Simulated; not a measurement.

Aim: for CdTe2, get the zone-centre modes, read the electric field gradients at the nuclei and compute the elastic constants.

Program: an electronic-structure code. Level of theory: DFT PBE, scalar-relativistic, plane waves, PAW. These are calculated values, not measurements.

3 further runs of the same task are left out: 3 set aside as unsound or not needed.

### Step 1. The structure to begin with

Symmetry: I4/mcm, No. 140, tetragonal system. The conventional cell has a = 6.682 Å, b = 6.682 Å, c = 7.994 Å, α = 90.00°, β = 90.00°, γ = 90.00°. Cd (site symmetry 422) has 8 Te at 3.24 Å in its first shell of neighbours. Te (site symmetry m2m) has 1 Te at 2.81 Å and 4 Cd at 3.24 Å in its first shell of neighbours.

As a file:

```
Cd Te
1.0
    -3.34116    3.34116    3.99718
     3.34116   -3.34116    3.99718
     3.34116    3.34116   -3.99718
Cd Te
2 4
Direct
  0.75000 0.75000 0.00000
  0.25000 0.25000 0.00000
  0.35117 0.85117 0.20234
  0.85117 0.64883 0.50000
  0.64883 0.14883 0.79766
  0.14883 0.35117 0.50000
```

This is a trial structure built by rule; it need not be a known or stable form of this composition.

It is the result of an earlier relaxation at this level (volume 29.75 Å³/atom; gap on the mesh: none (metal)).

It is a trial structure (swap of Ba by Cd in BaTe2), so another structure or a mixture of phases may lie lower.

### Step 2. Phonons at the zone centre

Input file input.yaml:

```yaml
crystal:
  lattice:
    - [-3.3411564446, 3.3411564446, 3.9971802941]
    - [3.3411564446, -3.3411564446, 3.9971802941]
    - [3.3411564446, 3.3411564446, -3.9971802941]
  atoms:
    - { symbol: Cd, position: [0.75, 0.75, 0.0] }
    - { symbol: Cd, position: [0.25, 0.25, 0.0] }
    - { symbol: Te, position: [0.3511723004, 0.8511723004, 0.2023446009] }
    - { symbol: Te, position: [0.8511723004, 0.6488276996, 0.5] }
    - { symbol: Te, position: [0.6488276996, 0.1488276996, 0.7976553991] }
    - { symbol: Te, position: [0.1488276996, 0.3511723004, 0.5] }
basis:
  ecutwfc: 420
kpoints:
  mp_grid: { grid: [8, 8, 8] }
hamiltonian:
  xc: pbe
scf:
  occupations: { method: fermi_dirac, width: 0.15 }
output:
  eigenvalues: true
phonons:
  method: dfpt
  eigenvectors: true
```

Started as:

```console
> dft run input.yaml --threads 2 --pin off --max-ram 6144MiB --backend cpu --events-out ev --progress --plain --runs-dir out
```

Output:

```text
Warning: RAYON_NUM_THREADS=2 ignored (pool sized by the plan → 2); use --threads N
band count auto-derived: 64 (N_el = 104.0; filled up to band 52; 63 by the electrons, moments and atoms)
Engine: dft, x86_64-unknown-linux-gnu
Pseudopotentials: kind: paw
Pseudopotential: Cd, paw, valence charge 20, recommended cutoff 420 eV (normal), Cd.paw
Pseudopotential: Te, paw, valence charge 16, recommended cutoff 420 eV (normal), Te.paw
Functional definition: PBE
  parameter kappa = 0.804
  parameter beta = 0.06672455060314922
  exchange = pbe_x(kappa = kappa, mu = beta*pi^2/3)
  correlation = pbe_c(beta = beta)
Crystal: 6 atoms, lattice volume = 178.487 Å³
Basis set: ecut = 420 eV, 3461 PW (Γ), exchange–correlation on 96×96×96 points (8 copies of the dense FFT grid, shifted against one another)
Bands: 64, of which v1, the nominal top of the filled ones, is band 52 counted from 1 (51 counted from 0)
Symmetry: 16 space group operations
k-points: 260 of 512 (irreducible under 1 space group operation, time reversal used)
Non-local potential: Cd, projectors of the file, l = 0: 3, l = 1: 2, l = 2: 2, l = 3: 1
Non-local potential: Te, projectors of the file, l = 0: 2, l = 1: 2, l = 2: 2, l = 3: 2
PAW form: soft (Blöchl's): semilocal exchange-correlation on the pseudo side does not see the compensation charge
PAW one-centre angular grid: Cd, 590 points (default); XC on 64 Gauss nodes
PAW one-centre angular grid: Te, 590 points (default); XC on 64 Gauss nodes
Initial density: superposition of atomic densities (neutral atoms: chi_scale 0, normalization atom), corrected by the library's trained network
Initial wavefunctions: pseudopotential atomic-orbital guess
Functional: x = pbe(κ = 0.804, μ = 0.2195149727645171), c = pbe(β = 0.06672455060314922)
SCF iter   1: F=—  HF=-44429.278503 eV  |F-HF|=—  |Δ(HF+E_count)|=         —  Δρ=1.86e-3  dr2=8.58e-3  ethr=1.77e-3  ⟨swp⟩=8.1  Hψ=65687  notcnv=0  defer=89
preconditioner: auto → Kerker (q_TF=auto, 2.493 Å⁻¹)  [metal: Δε(μ)=0.068 eV  Ē_g=10.605 eV  σ=0.150 eV  W_gap=0.11  n_scr=50 (ndim 8)  ℏωp=19.3 eV  f_vac=0.007  D(μ)=1.33/eV (n_scr^D=0)]
SCF iter   2: F=—  HF=-44429.278458 eV  |F-HF|=—  |Δ(HF+E_count)|=   4.52e-5  Δρ=1.29e-3  dr2=4.38e-3  ethr=8.25e-6  ⟨swp⟩=2.0  Hψ=25472  notcnv=0  defer=87
SCF iter   3: F=—  HF=-44429.278450 eV  |F-HF|=—  |Δ(HF+E_count)|=   7.66e-6  Δρ=2.41e-4  dr2=1.08e-4  ethr=4.21e-6  ⟨swp⟩=2.0  Hψ=22490  notcnv=0  defer=87
SCF iter   4: F=—  HF=-44429.278452 eV  |F-HF|=—  |Δ(HF+E_count)|=   1.88e-6  Δρ=1.36e-4  dr2=3.94e-5  ethr=1.04e-7  ⟨swp⟩=2.8  Hψ=30688  notcnv=0  defer=87
SCF iter   5: F=—  HF=-44429.278453 eV  |F-HF|=—  |Δ(HF+E_count)|=   1.04e-6  Δρ=4.48e-5  dr2=7.39e-6  ethr=3.79e-8  ⟨swp⟩=2.0  Hψ=22404  notcnv=0  defer=87
SCF iter   6: F=—  HF=-44429.278519 eV  |F-HF|=—  |Δ(HF+E_count)|=   6.58e-5  Δρ=1.75e-5  dr2=1.52e-6  ethr=7.11e-9  ⟨swp⟩=2.0  Hψ=22269  notcnv=0  defer=87
SCF iter   7: F=—  HF=-44429.278519 eV  |F-HF|=—  |Δ(HF+E_count)|=   3.80e-8  Δρ=1.01e-5  dr2=2.31e-7  ethr=1.46e-9  ⟨swp⟩=2.0  Hψ=22490  notcnv=0  defer=87
SCF iter   8: F=—  HF=-44429.278519 eV  |F-HF|=—  |Δ(HF+E_count)|=   4.52e-8  Δρ=2.43e-6  dr2=1.58e-8  ethr=2.22e-10  ⟨swp⟩=2.7  Hψ=32393  notcnv=0  defer=87
SCF iter   9: F=—  HF=-44429.278519 eV  |F-HF|=—  |Δ(HF+E_count)|=   3.01e-9  Δρ=6.92e-7  dr2=1.35e-9  ethr=1.52e-11  ⟨swp⟩=2.0  Hψ=22505  notcnv=0  defer=87
SCF iter  10: F=—  HF=-44429.278519 eV  |F-HF|=—  |Δ(HF+E_count)|=  3.64e-10  Δρ=2.68e-7  dr2=1.90e-10  ethr=1.30e-12  ⟨swp⟩=2.0  Hψ=27758  notcnv=0  defer=87
SCF iter  11: F=—  HF=-44429.278519 eV  |F-HF|=—  |Δ(HF+E_count)|=  2.18e-11  Δρ=9.23e-8  dr2=1.84e-11  ethr=1.00e-12  ⟨swp⟩=1.1  Hψ=16263  notcnv=0  defer=87
SCF iter  12: F=-44429.278519 eV  HF=-44429.278519 eV  |F-HF|=2.18e-11  |Δ(HF+E_count)|=  1.46e-11  Δρ=2.79e-8  dr2=1.63e-12  ethr=1.00e-12  ⟨swp⟩=12.0  Hψ=81884  notcnv=0
SCF 1 converged in 12 iterations: F = -44429.278519 eV  dr2 = 1.63e-12
DFPT response loops at Γ: preconditioner auto → Kerker (q_TF=auto, 2.493 Å⁻¹) (partly filled bands, converged f_vac=0.002); β = 1.00, the filter's whole step (`scf.mixing.beta` (0.50) is not read by the response loops under this deck's `scf.mixing.preconditioner`; to damp them name `kerker` or `kerker_dos`, under which they read `scf.mixing.beta`, and type it under 1.00, their step now; both keys bind the ground state too); Broyden in place of MSR1
the run's response loops start from zero, take more passes and end by a threshold: the memory limit or budget leaves too little room for the subspace of the ground state's own states beside the solves, or none could be made (phonons.method)
```

Wall time 45 min (2 threads of Intel Xeon at 2.50GHz (Skylake/Cascade Lake), shared host).

The run hit its time limit, so its numbers aren't used.

### Step 3. Electric field gradients at the nuclei

input.yaml: that of step 2 with these lines changed.

```diff
@@ -21,5 +21,11 @@
 output:
+  forces: true
+  stress: true
   eigenvalues: true
-phonons:
-  method: dfpt
-  eigenvectors: true
+  efg: {}
+checkpoint:
+  read: start.run
+  write: ck
+  compress: false
+  write_wavefunctions: false
+  write_every: 100000
```

Started as:

```console
> dft run input.yaml --threads 2 --pin off --max-ram 6144MiB --backend cpu --events-out ev --progress --plain --runs-dir out
```

Output:

```text
Warning: RAYON_NUM_THREADS=2 ignored (pool sized by the plan → 2); use --threads N
band count auto-derived: 64 (N_el = 104.0; filled up to band 52; 63 by the electrons, moments and atoms)
Cd, Te: output.efg is read without spin–orbit coupling, which moves field gradients at and beside such atoms by some per cent and up to a factor of two; PAW files take it under magnetization.noncollinear and magnetization.spin_orbit
Engine: dft, x86_64-unknown-linux-gnu
Pseudopotentials: kind: paw
Pseudopotential: Cd, paw, valence charge 20, recommended cutoff 420 eV (normal), Cd.paw
Pseudopotential: Te, paw, valence charge 16, recommended cutoff 420 eV (normal), Te.paw
Functional definition: PBE
  parameter kappa = 0.804
  parameter beta = 0.06672455060314922
  exchange = pbe_x(kappa = kappa, mu = beta*pi^2/3)
  correlation = pbe_c(beta = beta)
Crystal: 6 atoms, lattice volume = 178.487 Å³
Basis set: ecut = 420 eV, 3461 PW (Γ), exchange–correlation on 90×90×90 points (8 copies of the dense FFT grid, shifted against one another)
Bands: 64, of which v1, the nominal top of the filled ones, is band 52 counted from 1 (51 counted from 0)
Symmetry: 16 space group operations
Space group: I4/mcm (ITA 140), of the structure as read, at distance tolerance 5.6e-5 Å
k-points: 59 of 512
Non-local potential: Cd, projectors of the file, l = 0: 3, l = 1: 2, l = 2: 2, l = 3: 1
Non-local potential: Te, projectors of the file, l = 0: 2, l = 1: 2, l = 2: 2, l = 3: 2
PAW form: soft (Blöchl's): semilocal exchange-correlation on the pseudo side does not see the compensation charge
PAW one-centre angular grid: Cd, 590 points (default); XC on 64 Gauss nodes
PAW one-centre angular grid: Te, 590 points (default); XC on 64 Gauss nodes
Initial density: read from a saved state, or passed on in memory by an earlier SCF of this step, an earlier step, the calling program or the single point that the run made first
Initial wavefunctions: pseudopotential atomic-orbital guess
Functional: x = pbe(κ = 0.804, μ = 0.2195149727645171), c = pbe(β = 0.06672455060314922)
iter 1 solved again at ethr=1.76e-7 eV; its pass at ethr=3.10e-3 eV (dr2=1.83e-4 eV) is discarded
SCF iter   1: F=—  HF=-44429.278452 eV  |F-HF|=—  |Δ(HF+E_count)|=         —  Δρ=4.81e-7  dr2=4.52e-10  ethr=1.76e-7  ⟨swp⟩=4.0  Hψ=24236  notcnv=0
eigensolver tolerance schedule: the retry pair's looser diagonalisation over-reported the residual by 405376.28 of it (diagonalisation noise at an unbounded share of the residual, at the tolerance the schedule requests for it); recorded, not acted on — ethr = c·dr2/N_el stays at c = 1.0e-1
preconditioner: auto → Kerker (q_TF=auto, 2.493 Å⁻¹)  [metal: Δε(μ)=0.050 eV  Ē_g=10.588 eV  σ=0.150 eV  W_gap=0.08  n_scr=50 (ndim 8)  ℏωp=19.3 eV  f_vac=0.002  D(μ)=1.32/eV (n_scr^D=0)]
SCF iter   2: F=—  HF=-44429.278519 eV  |F-HF|=—  |Δ(HF+E_count)|=   6.67e-5  Δρ=2.78e-7  dr2=1.13e-10  ethr=1.00e-12  ⟨swp⟩=9.6  Hψ=17642  notcnv=0
SCF iter   3: F=-44429.278519 eV  HF=-44429.278519 eV  |F-HF|=4.37e-11  |Δ(HF+E_count)|=  5.09e-11  Δρ=1.67e-7  dr2=4.44e-11  ethr=1.00e-12  ⟨swp⟩=1.0  Hψ=7940  notcnv=0
SCF 1 converged in 3 iterations: F = -44429.278519 eV  dr2 = 4.44e-11
SCF converged after 3 iterations
Free energy (F): -44429.278519 eV
Harris-Foulkes:  -44429.278519 eV  (|F-HF|=4.37e-11)
Internal energy: -44429.170622 eV  (E = F + TS)
E sigma→0 (E₀):  -44429.224570 eV
Entropy (-TS):   -0.107897 eV (-17.983 meV/atom)
Fermi energy:    10.176674 eV
--- Per-component energies (eV) ---
  E_band       = -1920.146473
  E_kinetic    = 1729.335541
  E_local      = -11695.167705  (includes V_loc(G=0)·N_el)
  E_nonlocal   = -1174.249981
  E_hartree    = 6339.363765
  E_xc         = -848.907772
  E_vxc        = -857.412011  (∫ρ·V_xc dr)
  E_paw        = -26816.355638  (= ΣΔE_a)
  E_vpaw       = -2601.379125  (= ΣTr[D̂ρ^β])
  E_aug_tail   = -0.000766  (compensation charges beyond the density's cutoff)
  E_ewald      = -11963.188064
  E_smearing   = -0.107897  (= −TS)
  E_closure    = 0.000000  (closes the sum)
  Σ components = -44429.278519   (vs F -44429.278519, Δ=0.00e0)
--- Forces (eV/Å), atoms counted from 1 ---
  atom   1  Cd    -0.00000000     0.00000000     0.00000000
  atom   2  Cd     0.00000000    -0.00000000     0.00000000
  atom   3  Te     0.00036517     0.00036517     0.00000000
  atom   4  Te    -0.00036517     0.00036517     0.00000000
  atom   5  Te    -0.00036517    -0.00036517     0.00000000
  atom   6  Te     0.00036517    -0.00036517     0.00000000
  max |Σ_I F_I| component: 1.08e-18 eV/Å
--- Stress (GPa, compression-positive) ---
        0.005419       0.000000       0.000000
        0.000000       0.005419       0.000000
       -0.000000      -0.000000      -0.004282
  P = ⅓ Tr σ = 0.0022 GPa (0.022 kbar)
--- PAW observables at the nuclei: V_zz in 10²¹ V/m², potentials from the cell's mean, atoms counted from 1 ---
  atom   1  Cd V_zz =    +0.040800   η = 0.0000   by run symmetry: allowed
            electrostatic potential = -7706.876552 V   contact ρ = none
  atom   2  Cd V_zz =    +0.040800   η = 0.0000   by run symmetry: allowed
            electrostatic potential = -7706.876552 V   contact ρ = none
  atom   3  Te V_zz =   +48.121117   η = 0.5645   by run symmetry: allowed
            electrostatic potential = -8648.495697 V   contact ρ = none
  atom   4  Te V_zz =   +48.121117   η = 0.5645   by run symmetry: allowed
            electrostatic potential = -8648.495697 V   contact ρ = none
  atom   5  Te V_zz =   +48.121117   η = 0.5645   by run symmetry: allowed
            electrostatic potential = -8648.495697 V   contact ρ = none
  atom   6  Te V_zz =   +48.121117   η = 0.5645   by run symmetry: allowed
            electrostatic potential = -8648.495697 V   contact ρ = none
--- Band table (eV; the first three rows and the last of 59) ---
  k-point 0: bands = ["-92.5138", "-92.5138", "-53.5836", "-53.5832", "-53.5743", "-53.5743", "-53.5743", "-53.5743", "-27.0853", "-27.0813", "-27.0118", "-27.0118", "-26.9802", "-26.9723", "-26.9665", "-26.9665", "-26.9589", "-26.9558", "-26.9226", "-26.9226", "-26.8282", "-26.8282", "-26.8279", "-26.8269", "-26.8234", "-26.8217", "-26.8178", "-26.8178", "-2.8787", "-1.1564", "-0.2706", "-0.2706", "1.4876", "1.5514", "1.5652", "1.5892", "1.5892", "1.5945", "1.6414", "1.6956", "1.9438", "1.9438", "5.7354", "5.9381", "5.9994", "6.5406", "6.5406", "7.4355", "7.4355", "7.7623", "8.0127", "8.2119", "10.5441", "10.9737", "12.5835", "12.5835", "14.5951", "15.6933", "15.6933", "16.2067", "16.3003", "16.3003", "17.0610", "17.6241"]
  k-point 1: bands = ["-92.5138", "-92.5138", "-53.5836", "-53.5832", "-53.5743", "-53.5743", "-53.5743", "-53.5743", "-27.0850", "-27.0817", "-27.0119", "-27.0116", "-26.9797", "-26.9732", "-26.9666", "-26.9660", "-26.9588", "-26.9560", "-26.9226", "-26.9225", "-26.8284", "-26.8282", "-26.8276", "-26.8265", "-26.8236", "-26.8222", "-26.8178", "-26.8176", "-2.8001", "-1.3167", "-0.2585", "-0.1840", "1.4861", "1.5557", "1.5827", "1.5831", "1.5844", "1.5898", "1.6328", "1.6931", "1.8816", "1.8953", "5.2494", "5.8776", "5.9939", "6.8717", "6.9351", "7.0009", "7.5680", "8.1023", "8.3456", "8.8646", "10.1414", "10.4936", "12.3881", "12.6259", "14.3116", "15.2911", "15.9978", "16.0991", "16.1712", "16.6152", "16.7860", "17.0995"]
  k-point 2: bands = ["-92.5138", "-92.5138", "-53.5836", "-53.5832", "-53.5744", "-53.5743", "-53.5743", "-53.5743", "-27.0844", "-27.0825", "-27.0121", "-27.0116", "-26.9785", "-26.9747", "-26.9664", "-26.9653", "-26.9584", "-26.9565", "-26.9226", "-26.9224", "-26.8285", "-26.8282", "-26.8266", "-26.8259", "-26.8241", "-26.8231", "-26.8178", "-26.8176", "-2.5787", "-1.5876", "-0.2274", "-0.1959", "1.4827", "1.5472", "1.5580", "1.5812", "1.5907", "1.6104", "1.6248", "1.6893", "1.7472", "1.7870", "5.0570", "6.0362", "6.1643", "6.4472", "6.5234", "7.5817", "8.3549", "8.4616", "9.0088", "9.6021", "9.8364", "9.9780", "11.7683", "12.4637", "13.8376", "14.5069", "15.3170", "15.6385", "15.9491", "16.7895", "16.9724", "17.2723"]
  k-point 58: bands = ["-92.5138", "-92.5138", "-53.5836", "-53.5832", "-53.5744", "-53.5744", "-53.5743", "-53.5743", "-27.0855", "-27.0812", "-27.0117", "-27.0117", "-26.9802", "-26.9724", "-26.9664", "-26.9664", "-26.9589", "-26.9565", "-26.9223", "-26.9223", "-26.8283", "-26.8283", "-26.8270", "-26.8261", "-26.8237", "-26.8218", "-26.8182", "-26.8182", "-2.3933", "-1.3830", "-0.2938", "-0.2938", "1.4693", "1.4719", "1.4719", "1.5377", "1.5526", "1.5526", "1.6251", "1.6253", "1.6423", "1.7149", "4.4502", "4.5397", "5.8093", "6.9399", "7.1621", "7.1621", "8.9998", "9.5698", "9.5698", "11.0969", "11.7473", "12.5162", "12.5162", "13.6631", "13.7361", "13.7361", "13.9508", "14.5599", "14.5599", "14.8136", "15.1537", "15.7137"]
```

Run time: 27 s. Hardware: 2 threads of Intel Xeon at 2.50GHz (Skylake/Cascade Lake), shared host; peak memory 0.81 GiB.

Field gradients at the distinct sites:

| atom | V_zz (10²¹ V/m²) | η |
| --- | --- | --- |
| Cd1 | 0.041 | 0.00 |
| Te3 | 48.12 | 0.56 |

### Step 4. Strained cells: the elastic tensor

input.yaml: that of step 3 with these lines changed.

```diff
@@ -24,8 +24,5 @@
   eigenvalues: true
-  efg: {}
-checkpoint:
-  read: start.run
-  write: ck
-  compress: false
-  write_wavefunctions: false
-  write_every: 100000
+elastic:
+  mode: relaxed_ion
+  amplitude: 0.005
+  stencil: two_point
```

Started as:

```console
> dft run input.yaml --threads 2 --pin off --max-ram 6144MiB --backend cpu --events-out ev --progress --plain --runs-dir out
```

Output, shortened:

```text
Warning: RAYON_NUM_THREADS=2 ignored (pool sized by the plan → 2); use --threads N
band count auto-derived: 68 (N_el = 104.0; filled up to band 52; 63 by the electrons, moments and atoms)
[...]
Pseudopotentials: kind: paw
Pseudopotential: Cd, paw, valence charge 20, recommended cutoff 420 eV (normal), Cd.paw
Pseudopotential: Te, paw, valence charge 16, recommended cutoff 420 eV (normal), Te.paw
Functional definition: PBE
[...]
Crystal: 6 atoms, lattice volume = 178.487 Å³
Basis set: ecut = 420 eV, 3461 PW (Γ), exchange–correlation on 90×90×90 points (8 copies of the dense FFT grid, shifted against one another)
Bands: 68, of which v1, the nominal top of the filled ones, is band 52 counted from 1 (51 counted from 0)
Symmetry: 16 space group operations
Space group: I4/mcm (ITA 140), of the structure as read, at distance tolerance 5.6e-5 Å
k-points: 59 of 512
[...]
     5.000e-3       0.2898      -44429.2776925       2   30882   3542   relax 3 steps, max|allowed force component| 2.69e-7 eV/Å
  strain η (Voigt 23):  stress-route row diagonal C_44 = 8.85 GPa, energy-path curvature d²(F+E_count+ΔE)/dδ²/Ω₀ = 8.85 GPa
         δ    σ_23 (GPa)             F (eV)   n_scf  n_hpsi   n_pw
    -5.000e-3      -0.0443      -44429.2783971       2   80807   3511   relax 5 steps, max|allowed force component| 2.30e-6 eV/Å
     5.000e-3       0.0443      -44429.2783971       2   78369   3511   relax 3 steps, max|allowed force component| 3.69e-5 eV/Å
  strain η (Voigt 12):  stress-route row diagonal C_66 = 42.06 GPa, energy-path curvature d²(F+E_count+ΔE)/dδ²/Ω₀ = 42.07 GPa
         δ    σ_12 (GPa)             F (eV)   n_scf  n_hpsi   n_pw
    -5.000e-3      -0.2103      -44429.2779372       2   49960   3522   relax 3 steps, max|allowed force component| 1.58e-5 eV/Å
     5.000e-3       0.2103      -44429.2779372       2   49982   3522   relax 3 steps, max|allowed force component| 8.92e-6 eV/Å
```

It took 31 min on 2 threads of Intel Xeon at 2.50GHz (Skylake/Cascade Lake), shared host; peak memory 1.6 GiB.

### Step 5. Summary of results

| quantity | value |
| --- | --- |
| largest V_zz, in size | 48.12 ×10²¹ V/m² at Te |
| C11, C12, C44 (relaxed-ion) | 44, 71, 9 GPa |
| C33, C13, C66 (relaxed-ion) | 58, 20, 42 GPa |

1 run did not end normally (timeout), so the aim is met only in part. Te3 feels the strongest gradient, 48.12 ×10²¹ V/m². η reaches 0.56, at a site without such an axis as would force it to zero. Spin-orbit coupling is left out, which matters for gradients at heavy nuclei. A negative eigenvalue (-26.9 GPa) of the relaxed-ion tensor marks a strain that the crystal does not resist. The runs treat Te without spin-orbit coupling. In a metal such response values depend on mesh and smearing, which were not converged here.
